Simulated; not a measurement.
# A Cd vacancy in chalcopyrite CdSiP2, 63 atoms, charge −2, part 3 of 3

unnamed code, PAW. The steps go on from the part before.

### 5 HSE06 single point

in.yaml

```yaml
crystal:
  lattice:
    - [11.289455, -0.000062, -0.000028]
    - [-0.000062, 11.289455, -0.000028]
    - [-0.000025, -0.000025, 10.500629]
  atoms:
    - { symbol: Cd, position: [0.998269, 0.999508, 0.998463] }
    - { symbol: Cd, position: [0.000633, 0.506805, 0.001259] }
    - { symbol: Cd, position: [0.455226, 0.132520, 0.131520] }
    - { symbol: Cd, position: [0.498032, 0.494571, 0.008951] }
    - { symbol: Cd, position: [0.998905, 0.249101, 0.254011] }
    - { symbol: Cd, position: [0.001246, 0.740976, 0.250348] }
    - { symbol: Cd, position: [0.496930, 0.755988, 0.241561] }
    - { symbol: Cd, position: [0.260607, 0.000214, 0.761833] }
    - { symbol: Cd, position: [0.253676, 0.501302, 0.750549] }
    - { symbol: Cd, position: [0.738351, 0.996117, 0.762701] }
    - { symbol: Cd, position: [0.752311, 0.496731, 0.748656] }
    - { symbol: Cd, position: [0.258845, 0.249767, 0.493054] }
    - { symbol: Cd, position: [0.252889, 0.749169, 0.502939] }
    - { symbol: Cd, position: [0.737568, 0.253725, 0.488312] }
    - { symbol: Cd, position: [0.751609, 0.751555, 0.503272] }
    - { symbol: Si, position: [0.002046, 0.999481, 0.505335] }
    - { symbol: Si, position: [0.999538, 0.498713, 0.498740] }
    - { symbol: Si, position: [0.500238, 0.999608, 0.495162] }
    - { symbol: Si, position: [0.506314, 0.497512, 0.492578] }
    - { symbol: Si, position: [0.242049, 0.992770, 0.250456] }
    - { symbol: Si, position: [0.255394, 0.497085, 0.249182] }
    - { symbol: Si, position: [0.758670, 0.996563, 0.248954] }
    - { symbol: Si, position: [0.744848, 0.495749, 0.251939] }
    - { symbol: Si, position: [0.242556, 0.256552, 0.996940] }
    - { symbol: Si, position: [0.255675, 0.753113, 0.001369] }
    - { symbol: Si, position: [0.758888, 0.251883, 0.999830] }
    - { symbol: Si, position: [0.746274, 0.751871, 0.996207] }
    - { symbol: Si, position: [0.002210, 0.248487, 0.742456] }
    - { symbol: Si, position: [0.000207, 0.750182, 0.749570] }
    - { symbol: Si, position: [0.499866, 0.250085, 0.753678] }
    - { symbol: Si, position: [0.507108, 0.751628, 0.755232] }
    - { symbol: P, position: [0.142011, 0.124828, 0.124723] }
    - { symbol: P, position: [0.153048, 0.623955, 0.124734] }
    - { symbol: P, position: [0.669484, 0.126059, 0.127007] }
    - { symbol: P, position: [0.647020, 0.624842, 0.125141] }
    - { symbol: P, position: [0.114080, 0.122477, 0.625058] }
    - { symbol: P, position: [0.102603, 0.623226, 0.624411] }
    - { symbol: P, position: [0.601559, 0.123852, 0.624584] }
    - { symbol: P, position: [0.604936, 0.622765, 0.624372] }
    - { symbol: P, position: [0.355903, 0.362369, 0.131710] }
    - { symbol: P, position: [0.356533, 0.887947, 0.115844] }
    - { symbol: P, position: [0.858522, 0.378927, 0.125366] }
    - { symbol: P, position: [0.858619, 0.867151, 0.124514] }
    - { symbol: P, position: [0.375035, 0.099983, 0.361254] }
    - { symbol: P, position: [0.376818, 0.604977, 0.373587] }
    - { symbol: P, position: [0.875507, 0.101743, 0.380524] }
    - { symbol: P, position: [0.871273, 0.600295, 0.375763] }
    - { symbol: P, position: [0.127058, 0.396662, 0.375172] }
    - { symbol: P, position: [0.119555, 0.890126, 0.378616] }
    - { symbol: P, position: [0.607336, 0.385200, 0.352024] }
    - { symbol: P, position: [0.627315, 0.895449, 0.372184] }
    - { symbol: P, position: [0.118598, 0.358105, 0.870006] }
    - { symbol: P, position: [0.126167, 0.851826, 0.874799] }
    - { symbol: P, position: [0.626834, 0.352946, 0.877615] }
    - { symbol: P, position: [0.609661, 0.861597, 0.895744] }
    - { symbol: P, position: [0.399503, 0.375895, 0.624369] }
    - { symbol: P, position: [0.399722, 0.874183, 0.626349] }
    - { symbol: P, position: [0.894133, 0.369470, 0.617039] }
    - { symbol: P, position: [0.894239, 0.878571, 0.632055] }
    - { symbol: P, position: [0.378792, 0.149307, 0.890907] }
    - { symbol: P, position: [0.378326, 0.645494, 0.876729] }
    - { symbol: P, position: [0.876720, 0.146266, 0.868542] }
    - { symbol: P, position: [0.873448, 0.647027, 0.873084] }
  symmetry: { detect: false }
kpoints:
  mp_grid: { grid: [1, 1, 1], shift: [0.25, 0.25, 0.25] }
hamiltonian:
  xc: hse06
total_charge: -2
scf:
  occupations: { method: fermi_dirac, width: 0.01 }
output:
  forces: true
  eigenvalues: true
  populations: true
  charged_corrections: { epsilon: 10 }
  eigenstates: { kpoints: [[0.25, 0.25, 0.25]], e_range: [-6.0, 6.0], localisation: true }
```

Launch:

```sh
$ dft run in.yaml --threads 8 --pin off --max-ram 118750MiB --runs-dir r --events-out ev --progress --plain --backend cuda --devices 0,
```

The program printed:

```text
Pseudopotentials: kind: paw
Functional definition: HSE06
  parameter a = 0.25
  parameter omega = 0.11/bohr
  exchange = pbe_x - a*pbe_x_sr(omega) + a*exact_x_sr(omega)
  correlation = pbe_c
Crystal: 63 atoms, lattice volume = 1338.324 Å³
Basis set: ecut = 420 eV, 26127 PW (Γ), exchange–correlation on 160×160×144 points (8 copies of the dense FFT grid, shifted against one another)
Bands: 326, of which v1, the nominal top of the filled ones, is band 263 counted from 1 (262 counted from 0)
Symmetry: 1 space group operations
k-points: 1
Non-local potential: Cd, projectors of the file, l = 0: 3, l = 1: 2, l = 2: 2, l = 3: 1
Non-local potential: Si, projectors of the file, l = 0: 2, l = 1: 2, l = 2: 2
Non-local potential: P, projectors of the file, l = 0: 2, l = 1: 2, l = 2: 2
PAW form: soft (Blöchl's): semilocal exchange-correlation on the pseudo side does not see the compensation charge
PAW frozen core: Cd, regenerated for the run's functional, and the local potential with it (the file was generated under x = pbe(κ = 0.804, μ = 0.2195149727645171), c = pbe(β = 0.06672455060314922))
PAW frozen core: Si, regenerated for the run's functional, and the local potential with it (the file was generated under x = pbe(κ = 0.804, μ = 0.2195149727645171), c = pbe(β = 0.06672455060314922))
PAW frozen core: P, regenerated for the run's functional, and the local potential with it (the file was generated under x = pbe(κ = 0.804, μ = 0.2195149727645171), c = pbe(β = 0.06672455060314922))
PAW one-centre angular grid: Cd, 590 points (default); XC on 64 Gauss nodes
PAW one-centre angular grid: Si, 110 points (default); XC on 64 Gauss nodes
PAW one-centre angular grid: P, 110 points (default); XC on 64 Gauss nodes
Initial density: superposition of atomic densities (neutral atoms scaled as one to the charged cell's electrons: chi_scale 0, normalization atom), corrected by the library's trained network
Initial wavefunctions: pseudopotential atomic-orbital guess
Functional: x = pbe(κ = 0.804, μ = 0.2195149727645171), c = pbe(β = 0.06672455060314922), warm-up for x = pbe(κ = 0.804, μ = 0.2195149727645171) + 0.25 (exact − pbe) at short range (hse, ω = 0.20786987370883472 Å⁻¹), c = pbe(β = 0.06672455060314922); HSE06 as pw.x's `hse` composes it (authors' and Libxc's form: `xc: wpbeh`)
SCF iter   1: F=—  HF=-158168.519984 eV  |F-HF|=—  |Δ(HF+E_count)|=         —  Δρ=1.62e-2  dr2=4.36e0  ethr=1.77e-3  ⟨swp⟩=19.0  Hψ=1567  notcnv=0
preconditioner: auto → none  [insulator: Δε(μ)=1.808 eV  Ē_g=9.344 eV  σ=0.010 eV  W_gap=1.00  n_scr=270 (ndim 8)  ℏωp=20.5 eV  f_vac=0.002  D(μ)=0.00/eV (n_scr^D=0)]
iter 2 solved again at ethr=5.96e-5 eV; its pass at ethr=8.29e-4 eV (dr2=3.14e-1 eV) is discarded
SCF iter   2: F=—  HF=-158167.280584 eV  |F-HF|=—  |Δ(HF+E_count)|=    1.24e0  Δρ=4.62e-3  dr2=3.07e-1  ethr=5.96e-5  ⟨swp⟩=15.0  Hψ=1690  notcnv=0  defer=1
SCF iter   3: F=—  HF=-158167.183213 eV  |F-HF|=—  |Δ(HF+E_count)|=   9.74e-2  Δρ=8.37e-4  dr2=8.57e-3  ethr=5.84e-5  ⟨swp⟩=5.0  Hψ=893  notcnv=0
SCF iter   4: F=—  HF=-158167.185285 eV  |F-HF|=—  |Δ(HF+E_count)|=   2.07e-3  Δρ=3.07e-4  dr2=5.41e-3  ethr=1.63e-6  ⟨swp⟩=10.0  Hψ=1038  notcnv=0  defer=8
SCF iter   5: F=-158167.184543 eV  HF=-158167.184453 eV  |F-HF|=9.03e-5  |Δ(HF+E_count)|=   8.32e-4  Δρ=8.58e-5  dr2=8.74e-5  ethr=1.03e-6  ⟨swp⟩=8.0  Hψ=751  notcnv=0  defer=7
SCF 1 stopped early in 5 iterations: F = -158167.184543 eV  dr2 = 8.74e-5
Initial density: handed on by an earlier stage of this run
Initial wavefunctions: those handed on with the density
Functional: x = pbe(κ = 0.804, μ = 0.2195149727645171) + 0.25 (exact − pbe) at short range (hse, ω = 0.20786987370883472 Å⁻¹), c = pbe(β = 0.06672455060314922); HSE06 as pw.x's `hse` composes it (authors' and Libxc's form: `xc: wpbeh`)
Exchange kernel: α = 0.2500, screened, ω = 0.2079 Å⁻¹, Wigner–Seitz truncation, v(0) = 948.1141 eV·Å³, q-mesh 1×1×1, nearest image of the exchange supercell L = 10.50 Å, pair-density grid 54×54×48, without the augmentation charges, whose exchange is taken in its separable form (sized by the pseudopotential files, 80×80×72 at the most)
Frozen-core exchange: fock
SCF iter   1: F=—  HF=-158247.432407 eV  |F-HF|=—  |Δ(HF+E_count)|=         —  Δρ=5.51e-3  dr2=4.60e-1  ethr=1.66e-7  ⟨swp⟩=14.0  Hψ=2005  notcnv=0
preconditioner: auto → none  [insulator: Δε(μ)=2.435 eV  Ē_g=11.337 eV  σ=0.010 eV  W_gap=1.00  n_scr=270 (ndim 8)  ℏωp=20.5 eV  f_vac=0.001  D(μ)=0.00/eV (n_scr^D=0)]
SCF iter   2: F=—  HF=-158247.308713 eV  |F-HF|=—  |Δ(HF+E_count)|=   1.24e-1  Δρ=2.01e-3  dr2=1.34e-1  ethr=1.66e-7  ⟨swp⟩=6.0  Hψ=1486  notcnv=0
SCF iter   3: F=—  HF=-158247.307348 eV  |F-HF|=—  |Δ(HF+E_count)|=   1.36e-3  Δρ=1.22e-3  dr2=1.38e-1  ethr=1.66e-7  ⟨swp⟩=6.0  Hψ=1361  notcnv=0
SCF iter   4: F=—  HF=-158247.291636 eV  |F-HF|=—  |Δ(HF+E_count)|=   1.57e-2  Δρ=5.41e-4  dr2=2.59e-2  ethr=1.66e-7  ⟨swp⟩=5.0  Hψ=1205  notcnv=0
SCF iter   5: F=—  HF=-158247.455856 eV  |F-HF|=—  |Δ(HF+E_count)|=   1.64e-1  Δρ=8.30e-4  dr2=8.76e-3  ethr=1.66e-7  ⟨swp⟩=6.0  Hψ=1389  notcnv=0
SCF iter   6: F=—  HF=-158247.453673 eV  |F-HF|=—  |Δ(HF+E_count)|=   2.18e-3  Δρ=2.51e-4  dr2=1.28e-3  ethr=1.66e-7  ⟨swp⟩=4.0  Hψ=854  notcnv=0
SCF iter   7: F=—  HF=-158247.457922 eV  |F-HF|=—  |Δ(HF+E_count)|=   4.25e-3  Δρ=1.92e-4  dr2=7.55e-4  ethr=1.43e-7  ⟨swp⟩=7.0  Hψ=1088  notcnv=0
SCF iter   8: F=—  HF=-158247.457757 eV  |F-HF|=—  |Δ(HF+E_count)|=   1.66e-4  Δρ=5.08e-5  dr2=2.06e-4  ethr=1.39e-7  ⟨swp⟩=3.0  Hψ=667  notcnv=0
SCF iter   9: F=-158247.457716 eV  HF=-158247.457721 eV  |F-HF|=4.94e-6  |Δ(HF+E_count)|=   3.60e-5  Δρ=2.50e-5  dr2=3.25e-5  ethr=3.43e-8  ⟨swp⟩=3.0  Hψ=613  notcnv=0
SCF 2 stopped early in 9 iterations: F = -158247.457716 eV  dr2 = 3.25e-5
  Residual-converged pass: ⟨swp⟩=5.0  Hψ=968  notcnv=0  max |occ|·‖R‖ = 5.8e-6 eV (tolerance 6.7e-6 eV)  dr2=3.21e-5  dr2_onsite=4.95e-7  max |Δocc| = 0.0e0
hybrid outer 1: dexx = +1.917e-1 eV, tail = 2.47e-4 eV
SCF iter   1: F=—  HF=-158247.457012 eV  |F-HF|=—  |Δ(HF+E_count)|=         —  Δρ=4.76e-5  dr2=2.14e-5  ethr=2.35e-7  ⟨swp⟩=9.0  Hψ=858  notcnv=0
preconditioner: auto → none  [insulator: Δε(μ)=2.426 eV  Ē_g=11.269 eV  σ=0.010 eV  W_gap=1.00  n_scr=270 (ndim 8)  ℏωp=20.5 eV  f_vac=0.002  D(μ)=0.00/eV (n_scr^D=0)]
SCF iter   2: F=—  HF=-158247.457007 eV  |F-HF|=—  |Δ(HF+E_count)|=   5.71e-6  Δρ=1.35e-5  dr2=2.31e-6  ethr=3.73e-9  ⟨swp⟩=3.0  Hψ=754  notcnv=0
SCF iter   3: F=—  HF=-158247.457009 eV  |F-HF|=—  |Δ(HF+E_count)|=   2.56e-6  Δρ=6.55e-6  dr2=1.33e-6  ethr=3.68e-10  ⟨swp⟩=9.0  Hψ=915  notcnv=0  defer=2
SCF iter   4: F=—  HF=-158247.457009 eV  |F-HF|=—  |Δ(HF+E_count)|=   4.65e-8  Δρ=3.72e-6  dr2=1.94e-6  ethr=2.46e-10  ⟨swp⟩=4.0  Hψ=741  notcnv=0
SCF iter   5: F=—  HF=-158247.457009 eV  |F-HF|=—  |Δ(HF+E_count)|=   3.51e-7  Δρ=1.49e-6  dr2=1.65e-7  ethr=2.46e-10  ⟨swp⟩=3.0  Hψ=626  notcnv=0
SCF iter   6: F=—  HF=-158247.457009 eV  |F-HF|=—  |Δ(HF+E_count)|=   1.57e-8  Δρ=5.84e-7  dr2=2.25e-8  ethr=2.38e-11  ⟨swp⟩=5.0  Hψ=776  notcnv=0
SCF iter   7: F=-158247.457009 eV  HF=-158247.457009 eV  |F-HF|=1.48e-8  |Δ(HF+E_count)|=   9.59e-8  Δρ=6.97e-7  dr2=1.70e-8  ethr=7.57e-12 (applied; sched 2.30e-12)  ⟨swp⟩=7.0  Hψ=873  notcnv=0  defer=14
SCF 3 converged in 7 iterations: F = -158247.457009 eV  dr2 = 1.70e-8
  Residual-converged pass: ⟨swp⟩=3.0  Hψ=595  notcnv=0  max |occ|·‖R‖ = 2.4e-6 eV (tolerance 2.5e-6 eV)  dr2=1.71e-8  dr2_onsite=3.31e-10  max |Δocc| = 0.0e0
hybrid outer 2: dexx = +4.263e-6 eV, tail = 9.90e-8 eV, Δε = 1.81e-3 eV (about 4.44e-5 eV left of the loop's levels), ΔF = 3.95e-3 eV/Å (tail 8.29e-4)
NSCF: frozen V_eff on 1 k-points
hybrid SCF converged: 2 outer / 16 inner (+5 warm-up), last move |dexx| = 4.26e-6 eV, tail = 9.90e-8 eV
Stability not checked: this state was not tested for a lower state beside it, because the functional holds exact exchange (a hybrid, or Hartree-Fock), whose exchange loop this test does not read (fock_operator; see scf.lower_state_search)
Free energy (F): -158247.457010 eV
Harris-Foulkes:  -158247.457010 eV  (|F-HF|=1.48e-8)
Internal energy: -158247.457010 eV  (E = F + TS)
E sigma→0 (E₀):  -158247.457010 eV
Fermi energy:    8.169698 eV
--- Per-component energies (eV) ---
  E_band       = -8379.587636
  E_kinetic    = 10519.785226
  E_local      = -67962.931368  (includes V_loc(G=0)·N_el)
  E_nonlocal   = 1969.428305
  E_hartree    = 31326.790934
  E_xc         = -4465.210706
  E_vxc        = -4855.072388  (∫ρ·V_xc dr)
  E_exx        = -1675.955623  (= α·E_x^exact, valence–valence)
  E_paw        = -87139.318714  (= ΣΔE_a)
  E_vpaw       = -7352.452273  (= ΣTr[D̂ρ^β])
  E_aug_tail   = 0.000404  (compensation charges beyond the density's cutoff)
  E_ewald      = -40807.648658
  E_core_change = -12.396809  (= ΣΔE_core)
  E_smearing   = -0.000000  (= −TS)
  E_closure    = -0.000002  (closes the sum)
  E_deformation_potential = -26.694499  (in the stress; not in F)
  Σ components = -158247.457010   (vs F -158247.457010, Δ=0.00e0)
--- Forces (eV/Å), atoms counted from 1 ---
  atom   1  Cd    -0.00679126    -0.01698376    -0.01653089
  atom   2  Cd    -0.00173559    -0.01879160    -0.00582733
  atom   3  Cd     0.10284930     0.01968009    -0.04153833
  atom   4  Cd     0.00749323    -0.01350792    -0.00229181
  atom   5  Cd    -0.01803858     0.00651897    -0.00357770
  atom   6  Cd    -0.00790210     0.00483993     0.01031666
  atom   7  Cd     0.00074099     0.01131129    -0.01816779
  atom   8  Cd     0.00625411    -0.00043728     0.00818013
  atom   9  Cd    -0.00780464    -0.00502833    -0.01215755
  atom  10  Cd    -0.01677473     0.00314450     0.00584176
  atom  11  Cd    -0.01512784    -0.00895105    -0.00733189
  atom  12  Cd     0.00956074    -0.01818734    -0.01427945
  atom  13  Cd    -0.00065674    -0.00332758    -0.01042553
  atom  14  Cd    -0.01852805    -0.01509268    -0.03164612
  atom  15  Cd    -0.01367527    -0.00146585    -0.01549433
  atom  16  Si    -0.04451026     0.00949603    -0.01532375
  atom  17  Si    -0.02991007    -0.02462443    -0.01077574
  atom  18  Si    -0.02234971    -0.01001986    -0.00957266
  atom  19  Si    -0.06470615    -0.02847691    -0.01960062
  atom  20  Si     0.03579777    -0.02465009    -0.00736199
  atom  21  Si    -0.00663332    -0.03894785     0.01858041
  atom  22  Si    -0.04145051     0.01229405    -0.03894536
  atom  23  Si    -0.03024749    -0.02972856    -0.04103792
  atom  24  Si     0.00656114    -0.00986520     0.00303614
  atom  25  Si    -0.01209054     0.00321410    -0.01564914
  atom  26  Si    -0.04146331    -0.06507780     0.01680007
  atom  27  Si    -0.04030041    -0.00991359     0.04114961
  atom  28  Si    -0.02992859    -0.03321295     0.01828261
  atom  29  Si    -0.02265761    -0.02032056     0.00498171
  atom  30  Si     0.00069729    -0.02849313     0.00716264
  atom  31  Si    -0.05103970    -0.01754970     0.01344508
  atom  32  P      0.19033443     0.01019874    -0.00581094
  atom  33  P      0.24386302     0.01030430    -0.00655264
  atom  34  P      0.15116157    -0.00983900    -0.01669042
  atom  35  P      0.21791074    -0.00093180    -0.00282350
  atom  36  P     -0.24150125     0.03551109     0.01374067
  atom  37  P     -0.21944220     0.03173061     0.01862643
  atom  38  P     -0.20211074     0.02937427     0.01568857
  atom  39  P     -0.15468506     0.04189549     0.02136278
  atom  40  P     -0.24619122     0.07564311    -0.00973416
  atom  41  P     -0.24324252    -0.03947342     0.01428255
  atom  42  P     -0.19412128     0.03590257     0.00127256
  atom  43  P     -0.21663885     0.05116074     0.00310897
  atom  44  P     -0.00059821    -0.19431520     0.09509965
  atom  45  P      0.02210265    -0.22662818     0.00602619
  atom  46  P      0.07197444    -0.22893215     0.03697738
  atom  47  P      0.03374874    -0.21378823     0.03394566
  atom  48  P     -0.00594072     0.22930315    -0.00134038
  atom  49  P      0.01553084     0.22435291    -0.01111705
  atom  50  P      0.04533112     0.23981213     0.04632028
  atom  51  P      0.02471191     0.21233386     0.00878594
  atom  52  P      0.03308579    -0.21772109     0.01503908
  atom  53  P      0.01753149    -0.20819001     0.01036574
  atom  54  P      0.04446013    -0.20109292     0.00161329
  atom  55  P      0.04283111    -0.20804783    -0.03157385
  atom  56  P      0.20954459    -0.00370764     0.01195250
  atom  57  P      0.21493318     0.01295339    -0.02096319
  atom  58  P      0.24372433     0.03011821     0.00223473
  atom  59  P      0.24408537    -0.01148177    -0.00422101
  atom  60  P     -0.00327678     0.17081866    -0.03463460
  atom  61  P     -0.00434962     0.22251457    -0.00224959
  atom  62  P      0.03427316     0.23318779    -0.00162861
  atom  63  P      0.00531488     0.23906427    -0.01758794
  max |Σ_I F_I| component: 2.44e-4 eV/Å
--- Charged-cell corrections in eV (Makov–Payne, q = -2.000 e, ε = 10.000) ---
  F (periodic)     = -158247.457010  (uncorrected; the corrections below are reported, never added to it)
  E_corr1          = +0.740168  (monopole, q²α_M/2εL)
  F Makov-Payne    = -158246.716842  (F + E_corr1; no measured alignment; for a localised charge, not one spread in a band: unchecked)
--- Band table (eV) ---
  k-point 0: bands = [... 251 lower levels ..., "6.2126", "6.2594", "6.3509", "6.4453", "6.5153", "6.5305", "6.5819", "6.6083", "6.6826", "6.7646", "6.8857", "6.9561", "9.3833", "9.5457", "9.6871", "9.8167", "9.8572", "9.9121", "10.0747", "10.1423", "10.1922", "10.2221", "10.2596", "10.3068", ... 51 higher levels ...]
--- Löwdin populations: 63 sites ---
  site symbol       q [e]
     0     Cd     18.7391
     1     Cd     18.7393
     2     Cd     18.7055
     3     Cd     18.7422
     4     Cd     18.7389
     5     Cd     18.7358
     6     Cd     18.7409
     7     Cd     18.7410
     8     Cd     18.7398
     9     Cd     18.7429
    10     Cd     18.7397
    11     Cd     18.7387
    12     Cd     18.7393
    13     Cd     18.7436
    14     Cd     18.7411
    15     Si      3.6006
    16     Si      3.6026
    17     Si      3.6065
    18     Si      3.6159
    19     Si      3.6445
    20     Si      3.6043
    21     Si      3.5862
    22     Si      3.6089
    23     Si      3.6483
    24     Si      3.6087
    25     Si      3.5892
    26     Si      3.6101
    27     Si      3.5989
    28     Si      3.6024
    29     Si      3.6078
    30     Si      3.6149
    31      P      5.7110
    32      P      5.6803
    33      P      5.6356
    34      P      5.6815
    35      P      5.6864
    36      P      5.6902
    37      P      5.6786
    38      P      5.7017
    39      P      5.6277
    40      P      5.6072
    41      P      5.6848
    42      P      5.6870
    43      P      5.6426
    44      P      5.6865
    45      P      5.6793
    46      P      5.6932
    47      P      5.6799
    48      P      5.6803
    49      P      5.5350
    50      P      5.6766
    51      P      5.6823
    52      P      5.6903
    53      P      5.6863
    54      P      5.5343
    55      P      5.6810
    56      P      5.6805
    57      P      5.6720
    58      P      5.6704
    59      P      5.6156
    60      P      5.6804
    61      P      5.6733
    62      P      5.6839
  spilling = 0.011191 (of n_electrons = 526.000000)
```

Wall time 30 s (1 × NVIDIA GB300 Max-Q with 8 threads of Arm Neoverse-V2, shared host); peak host memory 4.3 GiB.

At the single k point (¼, ¼, ¼) the filled levels end at 6.956 eV and the empty ones begin at 9.383 eV, a spacing of 2.43 eV. This point lies off Γ, so the spacing can exceed the gap by much.

Frontier states and how far they spread:

| level (eV) | spin | filling | atoms sharing it | main element | its share | largest atom |
| --- | --- | --- | --- | --- | --- | --- |
| -0.35 | both | 2.00 | 40.7 | P | 0.73 | – |
| -0.27 | both | 2.00 | 35.6 | P | 0.75 | – |
| -0.19 | both | 2.00 | 40.1 | P | 0.75 | – |
| -0.07 | both | 2.00 | 21.6 | P | 0.76 | P41 (0.13) |
| 0.00 | both | 2.00 | 4.8 | P | 0.79 | P34 (0.45) |
| 2.43 | both | 0.00 | 39.9 | P | 0.45 | – |
| 2.59 | both | 0.00 | 55.1 | P | 0.45 | – |
| 2.73 | both | 0.00 | 59.1 | P | 0.47 | – |

### 6 Outcome

The summary covers parts 1 to 3.

| level | time | top filled to lowest empty (eV) |
| --- | --- | --- |
| PBEsol, relaxation | 8 s (GPU) | 1.77 |
| HSE06 | 30 s (GPU) | 2.55 |
| HSE06, at the band's top | 30 s (GPU) | 2.43 |

| quantity | value |
| --- | --- |
| relaxation | 5 recorded steps, 1.11 eV gained |
| largest shift | 0.29 Å (P50) |
| barrier forwards, backwards | 0.80, 0.80 eV |
| jump | Cd by 3.50 Å |
| band iterations | 8 |
| top less start by HSE06 | 0.85 eV |

**Reading.** The relaxation lowers the energy by 1.11 eV; the largest shift is 0.29 Å (P50). Part of this undoes the random shake of the start. The PBEsol barrier is 0.80 eV forwards and 0.80 eV back, about 31 times kT at 300 K, without charge corrections. The cell's size and k points aren't converged for it. The top is a first-order saddle. On the same two geometries HSE06 gives 0.85 eV. At the same k points, PBEsol gives a spacing 0.78 eV smaller than the 2.55 eV of HSE06. In a defect cell this spacing can involve defect levels, so it need not be the gap.
